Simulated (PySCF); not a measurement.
**doublet [CH2I2]+: levels of theory compared**

Wanted: a comparison of 6 runs (U-revPBE/def2-SVP, UB3LYP/def2-SVP, UM06-2X/def2-SVP, UM06-L/def2-SVP, UPBE0/def2-SVP, UCCSD(T)/def2-SVP) of doublet [CH2I2]+. The job is set up through a Python script.

The results are computed with PySCF 2.14.0.

3 further runs of the same task are left out: 3 set aside as unsound or not needed.

### 1 The molecule

[CH2I2]+ has 5 atoms, charge +1, and is taken as a doublet. SMILES of the parent species: `ICI`. The coordinates come from a PBE0-D4/def2-TZVP relaxation. That shape belongs to the parent species and isn't relaxed for this state.

Bond lengths: I1–C2 2.122 Å, C2–I3 2.122 Å, C2–H4 1.084 Å, C2–H5 1.084 Å. Angles: I1–C2–I3 115.2°, I1–C2–H4 107.5°, I1–C2–H5 107.5°, I3–C2–H4 107.5°, I3–C2–H5 107.5°, H4–C2–H5 111.7°.

### 2 The energy at U-revPBE/def2-SVP (core potential) (run 1)

input.py reads:

```python
from pyscf import gto, dft

mol = gto.Mole()
mol.atom = '''
I     -1.227188    -1.887081     3.069671
C     -0.251712     0.171398    -0.230925
I      3.635644     0.085038    -1.213393
H     -0.762504     2.128588     0.090140
H     -1.300132    -0.637027    -1.793539
'''
mol.verbose = 4
mol.spin = 1
mol.charge = 1
mol.basis = 'def2-svp'
mol.ecp = {'I': 'def2-svp'}
mol.unit = 'bohr'
mol.max_memory = 1860
mol.build()

calc0 = dft.UKS(mol)
calc0.xc = 'revpbe'
calc0.conv_tol = 1e-10
calc0.grids.level = 5
calc0.kernel()
if not calc0.converged:
    calc0 = calc0.newton().run(calc0.mo_coeff, calc0.mo_occ)

etot = calc0.e_tot
print('E(%s) = %.9f' % ('REVPBE', etot))
```

The run is started by

```sh
$ OMP_NUM_THREADS=1 python input.py
```

Log:

```text
PySCF version 2.14.0

[... 87 lines left out ...]
WARN: beta  nocc = 28  HOMO -0.432765087468844 >= LUMO -0.432441316777359
[... 1 line left out ...]
WARN: HOMO -0.432765087468844 >= LUMO -0.432441316777359
[... 46 lines left out ...]
converged SCF energy = -634.407598369986  <S^2> = 0.75187817  2S+1 = 2.0018773
E(REVPBE) = -634.407598370
```

It took 30 s on 1 thread of Arm Neoverse V2, shared host; peak memory 0.4 GiB.

### 3 The energy at UB3LYP/def2-SVP (core potential) (run 2)

job.py reads:

```python
from pyscf import gto, dft

mol = gto.M(
    atom=[
    ('I', (-0.649400, -0.998600, 1.624400)),
    ('C', (-0.133200, 0.090700, -0.122200)),
    ('I', (1.923900, 0.045000, -0.642100)),
    ('H', (-0.403500, 1.126400, 0.047700)),
    ('H', (-0.688000, -0.337100, -0.949100)),
],
    verbose=3,
    max_memory=1860,
    basis='def2-svp',
    charge=1,
    spin=1,
    ecp={'I': 'def2-svp'},
)

myscf = dft.UKS(mol, xc='b3lyp')
myscf.grids.level = 5
myscf.conv_tol = 1e-10
myscf.kernel()
if not myscf.converged:
    myscf = myscf.newton().run(myscf.mo_coeff, myscf.mo_occ)

e_final = myscf.e_tot
print('Final energy', e_final)
```

The run is started by

```sh
$ OMP_NUM_THREADS=1 python job.py
```

Log:

```text
WARN: HOMO -1.20882320501439 >= LUMO -1.20882320501438

converged SCF energy = -634.514393418185  <S^2> = 0.75405304  2S+1 = 2.0040489
Final energy -634.5143934181849
```

It took 27 s on 1 thread of Arm Neoverse V2, shared host; peak memory 0.4 GiB.

Run 3 isn't shown in full; the table further down has it.

### 4 The energy at UM06-L/def2-SVP (core potential) (run 4)

start.xyz reads:

```xyz
5

I     -0.649400    -0.998600     1.624400
C     -0.133200     0.090700    -0.122200
I      1.923900     0.045000    -0.642100
H     -0.403500     1.126400     0.047700
H     -0.688000    -0.337100    -0.949100
```

input.py reads:

```python
from pyscf import gto, dft

mol = gto.M(
    atom='start.xyz',
    basis='def2-svp',
    spin=1,
    ecp={'I': 'def2-svp'},
    max_memory=1860,
    verbose=4,
    charge=1,
)

calc0 = dft.UKS(mol)
calc0.xc = 'm06-l'
calc0.conv_tol = 1e-10
calc0.grids.level = 5
calc0.kernel()
if not calc0.converged:
    calc0 = calc0.newton().run(calc0.mo_coeff, calc0.mo_occ)

e_tot = calc0.e_tot
print('Final energy', e_tot)
```

The run is started by

```sh
$ OMP_NUM_THREADS=1 python input.py
```

Log:

```text
PySCF version 2.14.0

[... 123 lines left out ...]
converged SCF energy = -634.666233415773  <S^2> = 0.75230799  2S+1 = 2.0023067
Final energy -634.6662334157728
```

Run time: 56 s. Hardware: 1 thread of Arm Neoverse V2, shared host; peak memory 0.44 GiB.

Run 5 isn't shown in full; the table further down has it.

### 5 A single-point energy at UCCSD(T)/def2-SVP (core potential) (run 6)

calc.py reads:

```python
from pyscf import gto, scf, cc

mol = gto.M(
    atom='''
I     -1.227188    -1.887081     3.069671
C     -0.251712     0.171398    -0.230925
I      3.635644     0.085038    -1.213393
H     -0.762504     2.128588     0.090140
H     -1.300132    -0.637027    -1.793539
''',
    verbose=4,
    unit='bohr',
    charge=1,
    ecp={'I': 'def2-svp'},
    basis='def2-svp',
    max_memory=1860,
    spin=1,
)

hf = scf.UHF(mol)
hf.conv_tol = 1e-10
hf.kernel()
if not hf.converged:
    hf = hf.newton().run(hf.mo_coeff, hf.mo_occ)

mycc = cc.CCSD(hf, frozen=9)
mycc.kernel()
e_t = mycc.ccsd_t()
energy = mycc.e_tot + e_t
print('E(%s) = %.9f' % ('CCSD(T)', energy))
```

The run is started by

```sh
$ OMP_NUM_THREADS=1 python calc.py
```

Log:

```text
PySCF version 2.14.0

[... 121 lines left out ...]
converged SCF energy = -631.952136948723  <S^2> = 0.79476271  2S+1 = 2.0442727
[... 12 lines left out ...]
Init t2, MP2 energy = -0.375481463004207
[... 16 lines left out ...]
UCCSD converged
[... 2 lines left out ...]
E(CCSD(T)) = -632.368185205
```

It took 3.2 min on 1 thread of Arm Neoverse V2, shared host; peak memory 0.89 GiB.

### 6 All runs side by side

```csv
run,level,integration grid,frozen core orbitals,energy (Eh),HOMO energy (eV),LUMO energy (eV),⟨S²⟩,wall time
1,U-revPBE/def2-SVP (core potential),5,–,-634.407598,-11.91,-11.87,0.752,30 s
2,UB3LYP/def2-SVP (core potential),5,–,-634.514393,-12.92,-11.55,0.754,27 s
3,UM06-2X/def2-SVP (core potential),5,–,-634.123394,-13.40,-11.11,0.753,62 s
4,UM06-L/def2-SVP (core potential),5,–,-634.666233,-12.02,-11.87,0.752,56 s
5,UPBE0/def2-SVP (core potential),5,–,-634.300429,-13.16,-11.41,0.756,26 s
6,UCCSD(T)/def2-SVP (core potential),–,9,-632.368185,-14.34,-8.49,0.795,3.2 min
```

### 7 Outcome

```
                                                         quantity          value
                                              run 6: total energy  -632.36819 Eh
run 6: HOMO energy (Hartree–Fock orbitals) (highest over α and β)      -14.34 eV
 run 6: LUMO energy (Hartree–Fock orbitals) (lowest over α and β)       -8.49 eV
               run 6: correlation energy (9 core orbitals frozen)     -416.0 mEh
                                            run 6: (T) correction     -14.17 mEh
                         run 6: ⟨S²⟩ of the reference determinant          0.795
                                             run 6: T1 diagnostic          0.012
```

Totals of different functionals can't be ranked against each other. All runs together took 6.6 min, the longest 3.2 min.
